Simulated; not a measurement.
# Li2Sb: the cost of one run

Method: DFT PBE, scalar-relativistic, plane waves, PAW.

## (1) The system as given

The structure is tetragonal, space group P4/nmm (No. 129). Conventional cell: a = 4.229 Å, b = 4.229 Å, c = 6.453 Å, α = 90.00°, β = 90.00°, γ = 90.00°. Li (site symmetry -4m2) is surrounded by 8 Li at 2.74 to 2.99 Å and 4 Sb at 2.87 Å. Li (site symmetry 4mm) is surrounded by 4 Li at 2.74 Å and 5 Sb at 2.77 to 3.00 Å. Sb (site symmetry 4mm) has 9 Li at 2.77 to 3.00 Å as nearest neighbours.

As a file:

```cif
data_structure
_symmetry_space_group_name_H-M 'P 1'
_symmetry_Int_Tables_number 1
_cell_length_a 4.2292
_cell_length_b 4.2292
_cell_length_c 6.4530
_cell_angle_alpha 90.000
_cell_angle_beta 90.000
_cell_angle_gamma 90.000
_cell_volume 115.42
loop_
_atom_site_label
_atom_site_type_symbol
_atom_site_fract_x
_atom_site_fract_y
_atom_site_fract_z
_atom_site_occupancy
Li1 Li 0.00000 0.00000 0.00000 1
Li2 Li 0.50000 0.50000 0.00000 1
Li3 Li 0.00000 0.50000 0.27000 1
Li4 Li 0.50000 0.00000 0.73000 1
Sb1 Sb 0.00000 0.50000 0.70000 1
Sb2 Sb 0.50000 0.00000 0.30000 1
```

This is candidate A: Cu2Sb type (P4/nmm, No. 129).

(A quick probe on a coarse mesh, which set the mesh and smearing, is not shown.)

## (3) A loose first relaxation (candidate A)

input.yaml reads:

```yaml
crystal:
  lattice:
    - [4.2292293954, 0.0, 0.0]
    - [0.0, 4.2292293954, 0.0]
    - [0.0, 0.0, 6.4529649918]
  atoms:
    - { symbol: Li, position: [0.0, 0.0, 0.0] }
    - { symbol: Li, position: [0.5, 0.5, 0.0] }
    - { symbol: Li, position: [0.0, 0.5, 0.27] }
    - { symbol: Li, position: [0.5, 0.0, 0.73] }
    - { symbol: Sb, position: [0.0, 0.5, 0.7] }
    - { symbol: Sb, position: [0.5, 0.0, 0.3] }
basis:
  ecutwfc: 420
kpoints:
  mp_grid: { grid: [4, 4, 4] }
hamiltonian:
  xc: pbe
scf:
  occupations: { method: gaussian, width: 0.1 }
  lower_state_search: "off"
output:
  forces: true
  stress: true
  eigenvalues: true
relax:
  adjacent_minimum: "off"
  f_tol: 0.04
  max_steps: 70
  cell: { stress_tol: 0.4 }
```

The run is started by

```bash
dft run input.yaml --threads 1 --pin off --max-ram 2560MiB --backend cpu --events-out ev --progress --plain --runs-dir out
```

What time and memory should one allow on 1 thread of AMD EPYC 7R43 (Zen 3), shared host?

About 55 s, with a peak of 0.43 GiB.
